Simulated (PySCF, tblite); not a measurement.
# C5H11BO: geometry, infrared bands and NMR shifts

Wanted: the infrared bands and NMR shifts of C5H11BO (`C=C1C[O+](C)[B@H-]1C`), by calculation.

Computed with tblite 0.8.0 and PySCF 2.14.0, with density-fitted response routines of our own, on a single molecule in the gas phase. Atoms are numbered from 0 throughout.

## (1) Starting geometry

18 atoms, charge 0, multiplicity 1; geometry from: force field or distance geometry start.

Bonds of the start (Å): C0–C1 1.33, C1–C2 1.48, C2–O3 1.39, O3–C4 1.38, O3–B5 1.46, B5–C6 1.60, B5–C1 1.56, C0–H7 1.10, C0–H8 1.09, C2–H9 1.10, C2–H10 1.12, C4–H11 1.11, C4–H12 1.10, C4–H13 1.11, B5–H14 1.17, C6–H15 1.09, C6–H16 1.12, C6–H17 1.10.

## (2) Geometry optimisation with GFN2-xTB

What the job is given:

```
{"job": {"kind": "relax", "xc": "GFN2-xTB", "basis": "xTB"}, "charge": 0, "multiplicity": 1}
C      1.805000    -1.675200     0.627700
C      0.711100    -1.042400     0.204800
C     -0.758100    -1.195800     0.217100
O     -0.819300     0.188300     0.353500
C     -1.984500     0.799500    -0.061700
B      0.322300     0.265200    -0.551700
C      1.235700     1.534700    -0.235800
H      1.641900    -2.621300     1.162800
H      2.800200    -1.276500     0.460000
H     -1.197400    -1.712800     1.085300
H     -1.074800    -1.602200    -0.782100
H     -1.930200     1.898600     0.094200
H     -2.291700     0.527300    -1.079800
H     -2.791000     0.455100     0.620300
H      0.116400     0.036000    -1.682400
H      1.628700     1.896400    -1.186800
H      0.569600     2.293700     0.251500
H      2.007600     1.237700     0.491400
```

Command:

```bash
$ OMP_NUM_THREADS=1 python probes_run.py task.json out
```

One launch serves the whole session: the jobs run in the order shown.

What it wrote:

```text
step      E/eV     max force
  0    -585.23016    3.375
  1    -585.65595    2.570
  2    -585.87776    1.576
  3    -586.01186    0.919
  4    -586.12697    0.764
  5    -586.20364    0.673
  6    -586.25708    0.591
  7    -586.29683    0.470
  8    -586.32277    0.285
  9    -586.33877    0.295
 10    -586.35281    0.296
 11    -586.36534    0.269
 12    -586.37558    0.244
 13    -586.38501    0.279
 14    -586.39500    0.325
 15    -586.40535    0.282
 16    -586.41532    0.227
 17    -586.42491    0.254
 18    -586.43406    0.220
 19    -586.44210    0.244
 20    -586.44871    0.220
 21    -586.45509    0.199
 22    -586.46291    0.235
 23    -586.47189    0.247
 24    -586.48017    0.251
 25    -586.48678    0.177
 26    -586.49201    0.195
 27    -586.49708    0.181
 28    -586.50154    0.152
 29    -586.50426    0.124
 30    -586.50630    0.124
 31    -586.50911    0.148
 32    -586.51317    0.169
 33    -586.51763    0.179
 34    -586.52093    0.129
 35    -586.52299    0.110
 36    -586.52477    0.106
 37    -586.52701    0.120
 38    -586.52967    0.120
 39    -586.53218    0.110
 40    -586.53431    0.100
 41    -586.53626    0.103
 42    -586.53819    0.104
 43    -586.53996    0.102
 44    -586.54139    0.091
 45    -586.54268    0.102
 46    -586.54425    0.109
 47    -586.54666    0.122
 48    -586.54953    0.143
 49    -586.55300    0.161
 50    -586.55617    0.159
 51    -586.55888    0.143
 52    -586.56115    0.105
 53    -586.56289    0.086
 54    -586.56420    0.100
 55    -586.56546    0.094
 56    -586.56687    0.136
 57    -586.56808    0.110
 58    -586.56946    0.110
 59    -586.57062    0.085
 60    -586.57213    0.077
 61    -586.57288    0.083
 62    -586.57403    0.069
 63    -586.57479    0.071
 64    -586.57561    0.073
 65    -586.57624    0.070
 66    -586.57674    0.051
 67    -586.57714    0.049
 68    -586.57760    0.056
 69    -586.57813    0.062
 70    -586.57864    0.052
 71    -586.57901    0.042
 72    -586.57931    0.036
 73    -586.57958    0.037
 74    -586.57996    0.037
 75    -586.58022    0.031
 76    -586.58042    0.033
 77    -586.58063    0.036
 78    -586.58101    0.051
 79    -586.58160    0.072
 80    -586.58234    0.075
 81    -586.58292    0.078
 82    -586.58341    0.064
 83    -586.58384    0.045
 84    -586.58435    0.036
 85    -586.58475    0.034
 86    -586.58549    0.044
 87    -586.58622    0.059
 88    -586.58552    0.166
 89    -586.58723    0.056
 90    -586.58768    0.054
 91    -586.58849    0.098
 92    -586.58898    0.053
 93    -586.58920    0.050
 94    -586.58993    0.052
 95    -586.59030    0.055
 96    -586.59138    0.073
 97    -586.59217    0.068
 98    -586.59295    0.067
 99    -586.59356    0.062
100    -586.59417    0.052
101    -586.59464    0.067
102    -586.59505    0.051
103    -586.59530    0.035
104    -586.59545    0.028
105    -586.59560    0.027
106    -586.59575    0.022
107    -586.59582    0.023
108    -586.59590    0.022
109    -586.59598    0.016
110    -586.59604    0.016
111    -586.59610    0.014
112    -586.59615    0.014
113    -586.59619    0.013
114    -586.59623    0.015
115    -586.59626    0.016
116    -586.59629    0.015
117    -586.59634    0.017
118    -586.59639    0.016
119    -586.59645    0.015
120    -586.59652    0.017
121    -586.59660    0.019
122    -586.59670    0.021
123    -586.59678    0.019
124    -586.59683    0.014
125    -586.59686    0.012
126    -586.59688    0.009
```

Relaxation path: (not every step is listed)

```tsv
step	energy from step 0 (eV)	largest force (eV/Å)
0	0.0000	3.3750
1	-0.4258	2.5696
2	-0.6476	1.5763
3	-0.7817	0.9190
4	-0.8968	0.7640
5	-0.9735	0.6731
6	-1.0269	0.5908
7	-1.0667	0.4696
8	-1.0926	0.2851
19	-1.2119	0.2439
30	-1.2761	0.1237
41	-1.3061	0.1034
52	-1.3310	0.1048
63	-1.3446	0.0708
74	-1.3498	0.0370
85	-1.3546	0.0342
96	-1.3612	0.0726
107	-1.3657	0.0235
118	-1.3662	0.0163
121	-1.3664	0.0185
122	-1.3665	0.0212
123	-1.3666	0.0186
124	-1.3667	0.0137
125	-1.3667	0.0117
126	-1.3667	0.0092
```

Distances of close pairs at the start and the end, largest changes first:

```tsv
bond	before (Å)	after (Å)	change (Å)
O3–B5	1.459	1.745	+0.286
C2–O3	1.392	1.441	+0.049
C1–B5	1.560	1.597	+0.037
C6–H16	1.121	1.088	-0.033
C2–H10	1.124	1.096	-0.028
O3–C4	1.380	1.406	+0.026
C1–C2	1.477	1.503	+0.026
C4–H11	1.111	1.089	-0.022
```

The final coordinates are the input of the step that follows.

## (3) Infrared spectrum with GFN2-xTB

What the job is given:

```
{"job": {"kind": "ir", "xc": "GFN2-xTB", "basis": "xTB"}, "charge": 0, "multiplicity": 1}
C      1.697658    -1.918322     0.192774
C      0.759594    -1.000292     0.062399
C     -0.631767    -1.039841     0.629632
O     -0.957263     0.336068     0.349048
C     -2.212984     0.588522    -0.230389
B      0.511708     0.437510    -0.586789
C      1.348989     1.696615    -0.052452
H      1.548986    -2.836773     0.743583
H      2.666426    -1.786463    -0.257368
H     -0.724910    -1.235369     1.704250
H     -1.292436    -1.722426     0.083361
H     -2.240566     1.647523    -0.484255
H     -2.366027    -0.001652    -1.140180
H     -3.008098     0.363510     0.487238
H      0.184426     0.455314    -1.725658
H      2.338521     1.698892    -0.503204
H      0.880438     2.644616    -0.309334
H      1.488546     1.678886     1.025686
```

What it wrote:

```text
mode    cm-1     km/mol
  1      67.1      0.50
  2     117.7      0.33
  3     153.0      1.02
  4     172.2      1.58
  5     202.3      0.29
  6     225.1      5.42
  7     312.6      2.48
  8     396.6     77.23
  9     423.7     11.05
 10     455.8     10.75
 11     545.4      6.45
 12     652.9      0.57
 13     735.1      2.58
 14     831.3     28.12
 15     879.7     15.69
 16     896.6     18.52
 17     921.4     77.68
 18     940.0      4.24
 19     961.3     26.89
 20     973.2     52.91
 21     994.8     34.53
 22    1097.2     44.89
 23    1109.5     79.10
 24    1116.0      8.58
 25    1147.1     20.71
 26    1170.0     26.02
 27    1187.9     16.72
 28    1261.2      9.84
 29    1392.3      6.40
 30    1402.1      0.06
 31    1421.7      1.46
 32    1444.6      2.62
 33    1466.2      6.36
 34    1472.9      5.19
 35    1512.2      0.93
 36    1515.3      0.37
 37    1750.5      6.64
 38    2495.6    185.79
 39    2904.2     37.67
 40    2923.2     40.05
 41    2940.9     32.68
 42    2957.6     39.80
 43    3018.1     64.97
 44    3026.6     16.35
 45    3030.9     58.71
 46    3039.4     26.32
 47    3049.3     74.87
 48    3118.9     36.97
```

The strongest bands and the atoms that carry them (share of the mass-weighted mode):

```tsv
cm⁻¹	km/mol	atoms
397	77.2	B5 47 %, O3 27 %
921	77.7	C2 29 %, H14 17 %, O3 10 %
973	52.9	H14 25 %, B5 15 %, C2 11 %
1110	79.1	H14 29 %, B5 24 %
2496	185.8	H14 92 %
3018	65.0	H16 86 %
3031	58.7	H17 60 %, H15 31 %
3049	74.9	H7 92 %
```

## (4) Nuclear shieldings: PBE0/pcSseg-1

The job, as its differences from that of step 3:

```diff
@@ -1,2 +1,2 @@
-{"job": {"kind": "ir", "xc": "GFN2-xTB", "basis": "xTB"}, "charge": 0, "multiplicity": 1}
+{"job": {"kind": "nmr", "xc": "PBE0", "basis": "pcSseg-1"}, "charge": 0, "multiplicity": 1}
 C      1.697658    -1.918322     0.192774
```

Level: GIAO PBE0/pcSseg-1 NMR shielding, non-relativistic, gas phase.

What it wrote:

```text
coarse grid: 14424 points
cycle   1  E = -296.6518821303  dE =  7.804e-01  |g| = 5.366e-01  |ddm| = 3.607e+00
cycle   2  E = -296.6347743094  dE =  1.711e-02  |g| = 6.186e-01  |ddm| = 1.159e+00
cycle   3  E = -296.7235594832  dE = -8.879e-02  |g| = 8.846e-02  |ddm| = 6.429e-01
cycle   4  E = -296.7247147714  dE = -1.155e-03  |g| = 3.972e-02  |ddm| = 8.964e-02
cycle   5  E = -296.7250337729  dE = -3.190e-04  |g| = 6.942e-03  |ddm| = 3.393e-02
cycle   6  E = -296.7250430665  dE = -9.294e-06  |g| = 3.592e-03  |ddm| = 8.519e-03
cycle   7  E = -296.7250461539  dE = -3.087e-06  |g| = 7.757e-04  |ddm| = 3.351e-03
final grid: 137552 points
cycle   8  E = -296.7777529627  dE = -3.841e-05  |g| = 1.340e-02  |ddm| = 3.305e-02
cycle   9  E = -296.7777203359  dE =  3.263e-05  |g| = 1.921e-02  |ddm| = 2.121e-02
cycle  10  E = -296.7777886689  dE = -6.833e-05  |g| = 1.964e-03  |ddm| = 1.243e-02
cycle  11  E = -296.7777895420  dE = -8.730e-07  |g| = 1.337e-04  |ddm| = 1.764e-03
cycle  12  E = -296.7777895449  dE = -2.962e-09  |g| = 7.441e-05  |ddm| = 1.664e-04
cycle  13  E = -296.7777895462  dE = -1.231e-09  |g| = 2.921e-05  |ddm| = 8.549e-05
cycle  14  E = -296.7777895464  dE = -1.874e-10  |g| = 1.009e-05  |ddm| = 3.138e-05
converged SCF energy = -296.7777895464

GIAO shielding tensors (ppm)
atom      isotropic    diamagn.    paramagn.     s11        s22        s33       span
  0 C       75.931     252.693    -176.762    -30.942     87.797    170.937    201.878
  1 C       22.818     263.295    -240.478    -97.237      9.694    155.997    253.234
  2 C       96.956     251.235    -154.279     52.533     78.362    159.972    107.439
  3 O      325.251     402.055     -76.804    285.064    328.619    362.070     77.006
  4 C      123.422     243.929    -120.507     89.220     98.599    182.447     93.227
  5 B       76.615     186.279    -109.664     39.843     62.478    127.526     87.683
  6 C      179.841     249.976     -70.135    167.796    184.504    187.224     19.428
  7 H       26.527      30.367      -3.839     23.408     25.805     30.368      6.959
  8 H       26.658      31.111      -4.454     23.839     25.615     30.519      6.681
  9 H       26.336      31.171      -4.835     22.812     25.435     30.759      7.948
 10 H       26.789      31.739      -4.951     23.164     26.720     30.482      7.318
 11 H       27.973      29.009      -1.036     23.895     25.855     34.169     10.275
 12 H       28.336      29.449      -1.113     25.170     26.369     33.468      8.297
 13 H       28.248      28.171       0.077     24.368     25.656     34.721     10.352
 14 H       26.886      31.410      -4.523     24.046     26.448     30.165      6.120
 15 H       31.651      30.023       1.628     27.848     28.806     38.299     10.451
 16 H       31.323      30.738       0.585     27.639     29.212     37.118      9.479
 17 H       31.347      31.820      -0.473     28.157     30.024     35.860      7.703
```

Wall time 32 s (1 thread of Arm Neoverse V1, shared host); peak memory 0.79 GiB.

The references, computed at this level on geometries of the same kind, shield at (ppm): 1H TMS 31.72, 13C TMS 186.9, 17O H2O 336.1, 11B BF3·OEt2 100.1. Their shielding less the atom's gives the shift. The references are single molecules in the gas phase, so shifts against H2O, NH3, PH3, H3PO4 or CFCl3 are not on the usual liquid scales and can be off by tens of ppm. Atoms listed in one row are averaged.

```tsv
atoms	environment	σ (ppm)	δ (ppm)	δ scaled to CDCl3
C1	fully substituted alkene carbon	22.8	164.1	158.3
C0	terminal =CH2 carbon	75.9	111.0	106.4
C2	allylic sp3 CH2 bonded to O	97.0	90.0	85.9
C4	methyl carbon bonded to O	123.4	63.5	60.1
C6	methyl carbon bonded to B	179.8	7.1	5.0
H9	hydrogen on an allylic sp3 CH2 bonded to O	26.34	5.38	5.18
H7	hydrogen on a terminal =CH2 carbon	26.53	5.19	5.00
H8	hydrogen on a terminal =CH2 carbon	26.66	5.06	4.88
H10	hydrogen on an allylic sp3 CH2 bonded to O	26.79	4.93	4.75
H14	hydrogen on a boron bonded to 2 C, O, in a 4-membered ring	26.89	4.83	–
H11, H12, H13	hydrogen on a methyl carbon bonded to O	28.19	3.53	3.43
H15, H16, H17	hydrogen on a methyl carbon bonded to B	31.44	0.28	0.37
O3	donor oxygen of a Lewis adduct	325.3	10.8	–
B5	boron bonded to 2 C, O, H, in a 4-membered ring	76.6	23.5	–
```

The scaled column applies a straight-line fit of computed shieldings to shifts measured in CDCl3 (root-mean-square error 0.16 ppm for H, 1.9 ppm for C).

Charges from the same density, by scheme (e):

```tsv
atoms	Mulliken	IAO	Hirshfeld	ESP fit
C0	-0.12	-0.34	-0.13	-0.56
C1	-0.48	-0.10	-0.07	-0.12
C2	0.11	-0.06	0.02	0.08
O3	-0.54	-0.23	-0.01	-0.15
C4	-0.03	-0.21	-0.02	-0.36
B5	0.39	0.06	0.07	0.51
C6	-0.47	-0.56	-0.21	-0.60
```

Mayer bond orders: C0–C1 2.02, C1–C2 1.03, C2–O3 0.81, O3–C4 0.87, O3–B5 0.39, B5–C6 1.04, B5–C1 0.80.

Ring of atoms C1, C2, O3, B5: NICS(0) -1.3, NICS(1) -0.8, NICS(1)zz 1.6 ppm (means of both faces).

## (5) Outcome

| quantity | value |
| --- | --- |
| strongest single infrared mode (GFN2-xTB) | 2496 cm⁻¹, 186 km/mol |
| zero-point energy (GFN2-xTB) | 94.1 kcal/mol |
| 13C shifts against TMS (PBE0/pcSseg-1) | 164.1, 111.0, 90.0, 63.5, 7.1 ppm |
| 1H shifts against TMS (PBE0/pcSseg-1, means over atoms taken as alike) | 5.38, 5.19, 5.06, 4.93, 4.83, 3.53, 0.28 ppm |
| 17O shifts against H2O (PBE0/pcSseg-1) | 10.8 ppm |
| 11B shifts against BF3·OEt2 (PBE0/pcSseg-1) | 23.5 ppm |

What this shows: The optimisation took 126 steps and gained 1.367 eV; among the close pairs (by a distance rule), O3–B5 changed most, from 1.459 to 1.745 Å. All 48 modes are real, so the xTB geometry is a minimum. The strongest single mode, at 2496 cm⁻¹, moves mainly H14. GFN2-xTB is a fitted tight-binding method: band positions and strengths are rough. Its intensities can rank the bands wrongly. C1 (fully substituted alkene carbon) lies farthest downfield among carbon, at 164.1 ppm; as expected for a trigonal carbon in a double bond. At PBE0/pcSseg-1: The widest tensor belongs to C1: span 253 ppm, with a paramagnetic part of -240 ppm.
